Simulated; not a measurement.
# C5H11N (cyclopentylamine): HF/6-31G(d) (spherical functions)

Aim: the electronic atomisation energy of C5H11N (cyclopentylamine) at HF/6-31G* (spherical functions), from 4 runs. 

The results are computed with an electronic-structure code.

39 further runs of the same task are left out: 39 set aside as unsound or not needed. Runs told in other sessions of the task aren't counted.

**1. The molecule**

The species is C5H11N (17 atoms), meant as a singlet with charge 0. SMILES: `NC1CCCC1`. Geometry: relaxed at PBE0-D4/def2-TZVP. This is one conformer, not always the lowest.

Some bond lengths: N1–C2 1.449 Å, C2–C3 1.530 Å, C3–C4 1.525 Å, C4–C5 1.547 Å, C2–C6 1.526 Å, C5–C6 1.536 Å, N1–H7 1.013 Å, N1–H8 1.014 Å, C2–H9 1.098 Å, C3–H10 1.097 Å, C3–H11 1.093 Å, C4–H12 1.094 Å, C4–H13 1.092 Å, C5–H14 1.092 Å, C5–H15 1.092 Å, C6–H16 1.096 Å. Some angles: N1–C2–C3 118.3°, N1–C2–C6 112.2°, C3–C2–C6 102.3°, C2–C3–C4 103.5°, C3–C4–C5 105.0°, C4–C5–C6 105.9°, C2–C6–C5 105.5°, N1–C2–H9 107.1°, C3–C2–H9 108.0°, C6–C2–H9 108.5°.

**2. The energy at HF/6-31G(d) (spherical functions)**

The input, in.yaml:

```yaml
crystal:
  periodic: [false, false, false]
  atoms:
    - {symbol: N, position_ang: [0.078430, -1.999880, 1.073150]}
    - {symbol: C, position_ang: [0.284580, -0.628120, 0.655630]}
    - {symbol: C, position_ang: [0.798810, -0.371370, -0.762480]}
    - {symbol: C, position_ang: [0.561930, 1.121590, -0.962150]}
    - {symbol: C, position_ang: [-0.726990, 1.432220, -0.165450]}
    - {symbol: C, position_ang: [-1.006610, 0.184610, 0.686010]}
    - {symbol: H, position_ang: [0.946390, -2.520460, 1.038300]}
    - {symbol: H, position_ang: [-0.568200, -2.461000, 0.442180]}
    - {symbol: H, position_ang: [0.996070, -0.178700, 1.361310]}
    - {symbol: H, position_ang: [0.191390, -0.957200, -1.464080]}
    - {symbol: H, position_ang: [1.841340, -0.669270, -0.902090]}
    - {symbol: H, position_ang: [1.402910, 1.685630, -0.548810]}
    - {symbol: H, position_ang: [0.483790, 1.402360, -2.014090]}
    - {symbol: H, position_ang: [-1.564690, 1.649430, -0.831030]}
    - {symbol: H, position_ang: [-0.591440, 2.317620, 0.459040]}
    - {symbol: H, position_ang: [-1.800200, -0.419720, 0.231070]}
    - {symbol: H, position_ang: [-1.327510, 0.412290, 1.703480]}
basis:
  gaussian:
    orbitals: 6-31G_st_-spherical.json
hamiltonian:
  xc: hf
accuracy: high
output: {orbitals: {seedname: orbitals}}
```

The basis set 6-31G* is read from a file made from the Basis Set Exchange's data (not shown).

Command:

```console
$ dft run in.yaml --threads 1 --pin off --max-ram 3480MiB --events-out events.jsonl --progress --plain --runs-dir runs
```

Log:

```text
Warning: RAYON_NUM_THREADS=1 ignored (pool sized by the plan → 1); use --threads N
Functional definition: HF
  name "HF"
  exchange = exact_x
  correlation = 0
2794 factors; integrals over basis functions are off by at most 3.3e-9 eV
mean field evaluation 1: about -6804.3924 eV, gradient 3.5e1 eV
mean field evaluation 2: about -6804.3906 eV, gradient 3.5e1 eV
mean field evaluation 4: about -6807.7908 eV, gradient 3.9e0 eV
mean field evaluation 8: about -6807.8342 eV, gradient 8.7e-5 eV
mean field -6807.83423385 eV, -250.1832935784 hartree, gradient 1.6e-8 eV, S^2 0.000000; 0 other end points of the search recorded, 0 dependent functions left out
reference -6807.83423385 eV, -250.1832935784 hartree; 24, 24 occupied and 82, 82 virtual orbitals, 2794 factors
Total energy: -6807.83423385 eV, -250.1832935784 hartree
```

Run time: 5.7 s. Hardware: 1 thread of Arm Neoverse V2, shared host; peak memory 0.39 GiB.

**3. The C atom**

The input, job.yaml:

```yaml
crystal:
  periodic: [false, false, false]
  atoms:
    - symbol: C
      position_ang: [0.000000, 0.000000, 0.000000]
basis:
  gaussian: {orbitals: 6-31G_st_-spherical.json}
magnetization: {spin_polarized: true, initial_magnetization: 2}
hamiltonian: {xc: hf}
accuracy: high
```

The basis set 6-31G* is read from a file made from the Basis Set Exchange's data (not shown).

Run the same way, it converges to -37.68058 Eh (log not shown).

**4. The H atom, same level**

The input, run.yaml:

```yaml
basis:
  gaussian: {orbitals: "6-31G*"}
crystal:
  periodic: [false, false, false]
  atoms:
    - {symbol: H, position_ang: [0.000000, 0.000000, 0.000000]}
magnetization: {spin_polarized: true, initial_magnetization: 1}
hamiltonian: {xc: hf}
accuracy: high
```

Run the same way, it converges to -0.49823 Eh (log not shown).

**5. The N atom, same level**

The input, input.yaml:

```yaml
crystal:
  periodic: [false, false, false]
  atoms:
    - {symbol: "N", position_ang: [0.000000, 0.000000, 0.000000]}
basis:
  gaussian:
    orbitals: 6-31G_st_-spherical.json
magnetization:
  spin_polarized: true
  initial_magnetization: 3
hamiltonian:
  xc: hf
accuracy: high
```

The basis set 6-31G* is read from a file made from the Basis Set Exchange's data (not shown).

Run the same way, it converges to -54.38501 Eh (log not shown).

**6. Results**

At HF/6-31G* (spherical functions):

```
                     quantity          value
       molecule: total energy  -250.18329 Eh
        molecule: HOMO energy      -10.13 eV
        molecule: LUMO energy        5.99 eV
      molecule: HOMO–LUMO gap       16.12 eV
         C atom: total energy   -37.68058 Eh
                 C atom: ⟨S²⟩          2.005
         H atom: total energy    -0.49823 Eh
                 H atom: ⟨S²⟩          0.750
         N atom: total energy   -54.38501 Eh
                 N atom: ⟨S²⟩          3.755
electronic atomisation energy      52.105 eV
```

What this shows: Taking the molecule apart into free atoms costs 52.11 eV (1202 kcal/mol), before zero-point energy and without spin-orbit coupling. Hartree–Fock lacks the correlation of the bonding pairs, which as a rule makes this value much too low; in minimal bases other errors can mask that.
